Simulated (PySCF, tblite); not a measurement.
# C5H7BBrCl: geometry, infrared bands and NMR shifts

What infrared bands and NMR shifts should C5H7BBrCl (`C=C(C)/C=C(/Cl)BBr`) show?

Programs: tblite 0.8.0 and PySCF 2.14.0, with density-fitted response routines of our own. Each step states its level of theory. These are calculated values for one molecule in the gas phase, unless marked as measured. Atoms are numbered from 0 throughout.

**1. Starting geometry**

15 atoms, charge 0, multiplicity 1; geometry from: force field or distance geometry start.

Bonds of the start (Å): C0–C1 1.33, C1–C2 1.47, C1–C3 1.44, C3–C4 1.30, C4–Cl5 1.75, C4–B6 1.55, B6–Br7 2.02, C0–H8 1.09, C0–H9 1.06, C2–H10 1.13, C2–H11 1.13, C2–H12 1.10, C3–H13 1.10, B6–H14 1.19.

**2. Relaxing the molecule with GFN2-xTB**

The job: settings as JSON, then the geometry in Å.

```
{"job": {"kind": "relax", "xc": "GFN2-xTB", "basis": "xTB"}, "charge": 0, "multiplicity": 1}
C     -0.035300     1.434000     1.709200
C     -0.098000     0.607700     0.672400
C     -1.433500     0.140600     0.269000
C      1.148400     0.226100     0.056400
C      1.302400    -0.586700    -0.941300
Cl     2.917800    -0.913400    -1.540700
B      0.064400    -1.234900    -1.621800
Br    -0.090500    -3.228500    -1.346200
H     -0.933600     1.771000     2.230600
H      0.914500     1.778900     2.031100
H     -2.223300     0.608300     0.931800
H     -1.640300     0.445100    -0.797900
H     -1.478400    -0.955700     0.382800
H      2.071300     0.647300     0.490900
H     -0.490400    -0.731900    -2.548400
```

The run is started by

```
> OMP_NUM_THREADS=1 python probes_run.py task.json out
```

This one command runs all jobs of the session in turn.

What it wrote:

```text
step      E/eV     max force
  0    -655.96664    2.681
  1    -656.17949    1.940
  2    -656.33963    1.120
  3    -656.42297    0.986
  4    -656.45306    0.686
  5    -656.48666    0.466
  6    -656.49853    0.355
  7    -656.50750    0.235
  8    -656.51345    0.226
  9    -656.51973    0.254
 10    -656.52549    0.237
 11    -656.53070    0.208
 12    -656.53562    0.268
 13    -656.54070    0.261
 14    -656.54594    0.186
 15    -656.55091    0.169
 16    -656.55473    0.128
 17    -656.55719    0.132
 18    -656.55854    0.099
 19    -656.55926    0.065
 20    -656.55973    0.063
 21    -656.56018    0.060
 22    -656.56065    0.065
 23    -656.56110    0.055
 24    -656.56148    0.060
 25    -656.56180    0.054
 26    -656.56207    0.045
 27    -656.56229    0.033
 28    -656.56244    0.032
 29    -656.56256    0.032
 30    -656.56270    0.038
 31    -656.56288    0.037
 32    -656.56306    0.034
 33    -656.56324    0.041
 34    -656.56341    0.036
 35    -656.56362    0.035
 36    -656.56392    0.041
 37    -656.56428    0.055
 38    -656.56466    0.057
 39    -656.56498    0.056
 40    -656.56527    0.057
 41    -656.56560    0.053
 42    -656.56597    0.052
 43    -656.56631    0.048
 44    -656.56662    0.060
 45    -656.56699    0.069
 46    -656.56756    0.070
 47    -656.56837    0.102
 48    -656.56922    0.095
 49    -656.56988    0.064
 50    -656.57008    0.096
 51    -656.57079    0.084
 52    -656.57133    0.063
 53    -656.57241    0.036
 54    -656.57283    0.043
 55    -656.57315    0.039
 56    -656.57338    0.052
 57    -656.57374    0.062
 58    -656.57440    0.072
 59    -656.57585    0.082
 60    -656.57706    0.095
 61    -656.57875    0.084
 62    -656.58034    0.081
 63    -656.58183    0.076
 64    -656.58315    0.084
 65    -656.58458    0.108
 66    -656.58589    0.059
 67    -656.58575    0.107
 68    -656.58695    0.066
 69    -656.58716    0.047
 70    -656.58754    0.044
 71    -656.58790    0.065
 72    -656.58843    0.079
 73    -656.58901    0.061
 74    -656.58961    0.065
 75    -656.59006    0.060
 76    -656.59039    0.055
 77    -656.59071    0.071
 78    -656.59111    0.057
 79    -656.59145    0.048
 80    -656.59168    0.036
 81    -656.59189    0.044
 82    -656.59215    0.041
 83    -656.59242    0.035
 84    -656.59264    0.025
 85    -656.59276    0.024
 86    -656.59286    0.025
 87    -656.59297    0.024
 88    -656.59308    0.027
 89    -656.59317    0.027
 90    -656.59322    0.017
 91    -656.59327    0.017
 92    -656.59332    0.014
 93    -656.59336    0.013
 94    -656.59339    0.012
 95    -656.59341    0.012
 96    -656.59344    0.011
 97    -656.59346    0.014
 98    -656.59348    0.014
 99    -656.59349    0.009
```

The steps of the relaxation: (not every step is listed)

```csv
step,energy from step 0 (eV),largest force (eV/Å)
0,0.0000,2.6815
1,-0.2129,1.9397
2,-0.3730,1.1199
3,-0.4563,0.9863
4,-0.4864,0.6855
5,-0.5200,0.4662
6,-0.5319,0.3552
7,-0.5409,0.2345
8,-0.5468,0.2262
16,-0.5881,0.1276
24,-0.5948,0.0599
32,-0.5964,0.0336
40,-0.5986,0.0566
48,-0.6026,0.0949
56,-0.6067,0.0521
64,-0.6165,0.0842
72,-0.6218,0.0795
80,-0.6250,0.0362
88,-0.6264,0.0272
94,-0.6268,0.0118
95,-0.6268,0.0116
96,-0.6268,0.0114
97,-0.6268,0.0144
98,-0.6268,0.0137
99,-0.6268,0.0087
```

Distances of close pairs at the start and the end, largest changes first:

```csv
bond,before (Å),after (Å),change (Å)
B6–Br7,2.019,1.861,-0.157
C2–H10,1.132,1.087,-0.045
C3–C4,1.296,1.336,+0.040
C2–H11,1.129,1.091,-0.038
C1–C2,1.471,1.499,+0.027
C3–H13,1.104,1.083,-0.021
B6–H14,1.191,1.173,-0.019
C0–H9,1.061,1.077,+0.016
```

The final coordinates are the input of the step that follows.

**3. Vibrational analysis with GFN2-xTB**

The job: settings as JSON, then the geometry in Å.

```
{"job": {"kind": "ir", "xc": "GFN2-xTB", "basis": "xTB"}, "charge": 0, "multiplicity": 1}
C     -0.017351     1.469190     1.835754
C     -0.097408     0.642241     0.791043
C     -1.413460     0.096333     0.326643
C      1.116611     0.262121     0.090013
C      1.184487    -0.525634    -0.986412
Cl     2.767305    -0.781247    -1.725044
B      0.186327    -1.350399    -1.846254
Br    -0.495856    -2.969023    -1.231177
H     -0.893229     1.783107     2.376331
H      0.925327     1.851148     2.188360
H     -2.234256     0.690119     0.721190
H     -1.470535     0.099154    -0.762833
H     -1.539212    -0.929180     0.673341
H      2.026500     0.702603     0.477251
H     -0.049662    -1.032543    -2.950119
```

What it wrote:

```text
mode    cm-1     km/mol
  1      30.3      0.44
  2      63.7      0.64
  3     111.7      0.73
  4     142.2      7.06
  5     168.3      1.60
  6     195.0     16.67
  7     238.3      3.49
  8     286.6      1.36
  9     382.5      0.74
 10     453.0      7.52
 11     482.5      1.45
 12     503.1      3.68
 13     653.4    152.56
 14     676.4      1.62
 15     694.2      5.53
 16     774.0      0.99
 17     860.5      8.63
 18     883.0     16.18
 19     889.0     18.56
 20     937.0     14.58
 21     974.7      1.28
 22    1031.6     16.03
 23    1036.9      4.78
 24    1076.0    166.61
 25    1284.7     14.46
 26    1314.6     10.56
 27    1395.2      3.20
 28    1416.8      2.94
 29    1477.5     11.44
 30    1482.8     14.03
 31    1630.5      8.20
 32    1663.4      9.66
 33    2625.4     54.12
 34    2987.6     54.71
 35    3009.9     25.86
 36    3044.9     15.54
 37    3056.6     14.93
 38    3110.8     10.55
 39    3139.1     28.64
```

Which atoms move in the most intense modes:

```csv
cm⁻¹,km/mol,atoms
195,16.7,"B6 24 %, Cl5 20 %, H14 12 %"
653,152.6,"H14 61 %, B6 32 %"
889,18.6,"H8 41 %, H9 30 %, C0 22 %"
1076,166.6,"H14 56 %, B6 30 %"
2625,54.1,H14 92 %
2988,54.7,H11 90 %
3010,25.9,H12 89 %
3139,28.6,"H8 56 %, H9 34 %"
```

**4. NMR shieldings: PBE0/pcSseg-1**

The job, as its differences from that of step 3:

```diff
@@ -1,2 +1,2 @@
-{"job": {"kind": "ir", "xc": "GFN2-xTB", "basis": "xTB"}, "charge": 0, "multiplicity": 1}
+{"job": {"kind": "nmr", "xc": "PBE0", "basis": "pcSseg-1"}, "charge": 0, "multiplicity": 1}
 C     -0.017351     1.469190     1.835754
```

Method: GIAO PBE0/pcSseg-1 NMR shielding, non-relativistic, gas phase.

What it wrote:

```text
coarse grid: 62032 points
cycle   1  E = -3252.8501337692  dE = -1.889e-01  |g| = 7.694e-01  |ddm| = 3.833e+00
cycle   2  E = -3252.8313280274  dE =  1.881e-02  |g| = 5.698e-01  |ddm| = 7.945e-01
cycle   3  E = -3252.8704291123  dE = -3.910e-02  |g| = 2.915e-01  |ddm| = 7.710e-01
cycle   4  E = -3252.8933872624  dE = -2.296e-02  |g| = 7.674e-02  |ddm| = 3.710e-01
cycle   5  E = -3252.8946323809  dE = -1.245e-03  |g| = 1.196e-02  |ddm| = 8.477e-02
cycle   6  E = -3252.8946672007  dE = -3.482e-05  |g| = 5.012e-03  |ddm| = 1.969e-02
cycle   7  E = -3252.8946731981  dE = -5.997e-06  |g| = 1.765e-03  |ddm| = 6.596e-03
final grid: 129672 points
cycle   8  E = -3252.8946767292  dE =  1.293e-06  |g| = 2.912e-03  |ddm| = 4.640e-03
cycle   9  E = -3252.8946722397  dE =  4.489e-06  |g| = 5.101e-03  |ddm| = 6.915e-03
cycle  10  E = -3252.8946788663  dE = -6.627e-06  |g| = 2.436e-04  |ddm| = 4.510e-03
cycle  11  E = -3252.8946788808  dE = -1.459e-08  |g| = 3.527e-05  |ddm| = 2.508e-04
cycle  12  E = -3252.8946788811  dE = -2.456e-10  |g| = 1.774e-05  |ddm| = 5.542e-05
converged SCF energy = -3252.8946788811

GIAO shielding tensors (ppm)
atom      isotropic    diamagn.    paramagn.     s11        s22        s33       span
  0 C       59.448     251.853    -192.405    -39.128     72.979    144.494    183.622
  1 C       38.557     259.943    -221.385    -76.865     30.877    161.659    238.524
  2 C      156.874     249.026     -92.152    147.278    155.019    168.326     21.047
  3 C       39.255     251.508    -212.253    -51.245     49.636    119.375    170.619
  4 C       39.133     255.412    -216.279    -60.083     61.048    116.436    176.518
  5 Cl     728.259    1145.114    -416.855    465.119    768.473    951.184    486.064
  6 B       35.438     189.598    -154.159    -14.324      5.541    115.098    129.422
  7 Br    2035.323    3123.411   -1088.088   1348.420   2026.365   2731.183   1382.763
  8 H       26.277      30.506      -4.230     23.397     24.859     30.574      7.177
  9 H       26.286      31.028      -4.741     23.149     24.950     30.760      7.611
 10 H       29.558      30.149      -0.591     25.113     28.485     35.075      9.962
 11 H       30.711      31.450      -0.739     26.851     31.553     33.729      6.878
 12 H       29.297      30.501      -1.204     24.267     29.450     34.174      9.907
 13 H       24.794      32.553      -7.759     21.631     22.699     30.051      8.420
 14 H       24.387      27.856      -3.469     21.616     24.359     27.186      5.570
```

It took 65 s on 1 thread of Arm Neoverse N1, shared host; peak memory 0.88 GiB.

Shifts follow as δ = σ(reference) − σ, with reference shieldings (ppm) from runs at the same level and on the same kind of geometry: ¹H TMS 31.72, ¹³C TMS 186.9, ¹¹B BF3·OEt2 100.1, ³⁵Cl HCl 950, ⁷⁹Br HBr 2622. The references are single molecules in the gas phase. Atoms listed in one row are averaged.

```csv
atoms,environment,σ (ppm),δ (ppm),δ scaled to CDCl3
C1,fully substituted alkene carbon,38.6,148.4,142.9
C4,fully substituted alkene carbon,39.1,147.8,142.3
C3,alkene CH,39.3,147.7,142.2
C0,terminal =CH2 carbon,59.4,127.5,122.5
C2,allylic methyl carbon,156.9,30.1,27.4
H14,"hydrogen on a boron bonded to C, Br",24.39,7.33,–
H13,hydrogen on an alkene CH,24.79,6.92,6.63
H8,hydrogen on a terminal =CH2 carbon,26.28,5.44,5.23
H9,hydrogen on a terminal =CH2 carbon,26.29,5.43,5.23
"H10, H11, H12",hydrogen on an allylic methyl carbon,29.86,1.86,1.86
Cl5,chlorine bonded to C,728,222,–
B6,"boron bonded to C, Br, H",35.4,64.6,–
Br7,bromine bonded to B,2035,587,–
```

The scaled column applies a straight-line fit of computed shieldings to shifts measured in CDCl3, with any fitted terms for Cl, Br or S neighbours (root-mean-square error 0.16 ppm for H, 1.9 ppm for C).

Charges from the same density, by scheme (e):

```csv
atoms,Mulliken,IAO,Hirshfeld,ESP fit
C0,-0.05,-0.32,-0.10,-0.66
C1,-0.42,0.03,0.01,0.53
C2,-0.18,-0.42,-0.12,-0.68
C3,0.07,-0.14,-0.05,-0.41
C4,-0.37,-0.13,-0.06,0.05
Cl5,-0.08,-0.02,-0.02,-0.05
B6,0.38,0.00,0.11,-0.04
Br7,-0.17,0.04,0.00,-0.02
```

Mayer bond orders: C0–C1 1.89, C1–C2 1.06, C1–C3 1.11, C3–C4 1.75, C4–Cl5 1.06, C4–B6 0.87, B6–Br7 1.20.

**5. What came out**

| quantity | value |
| --- | --- |
| strongest single infrared mode (GFN2-xTB) | 1076 cm⁻¹, 167 km/mol |
| zero-point energy (GFN2-xTB) | 66.0 kcal/mol |
| ¹³C shifts against TMS (PBE0/pcSseg-1) | 148.4, 147.8, 147.7, 127.5, 30.1 ppm |
| ¹H shifts against TMS (PBE0/pcSseg-1, means over atoms taken as alike) | 7.33, 6.92, 5.44, 5.43, 1.86 ppm |
| ³⁵Cl shifts against HCl (PBE0/pcSseg-1) | 222 ppm |
| ¹¹B shifts against BF3·OEt2 (PBE0/pcSseg-1) | 64.6 ppm |
| ⁷⁹Br shifts against HBr (PBE0/pcSseg-1) | 587 ppm |

**Reading.** Over 99 steps the energy fell by 0.627 eV; of the close pairs, B6–Br7 changed most, 2.019 to 1.861 Å. All 39 modes are real, so the xTB geometry is a minimum. The strongest single mode, at 1076 cm⁻¹, moves mainly H14 and B6. GFN2-xTB is a fitted tight-binding method: band positions and strengths are rough. Its intensities can rank the bands wrongly. At PBE0/pcSseg-1: The largest span, 1383 ppm, is at Br7, where the paramagnetic term is -1088 ppm. Spin-orbit coupling is left out, which matters for shieldings and couplings at and beside the heavy atoms.
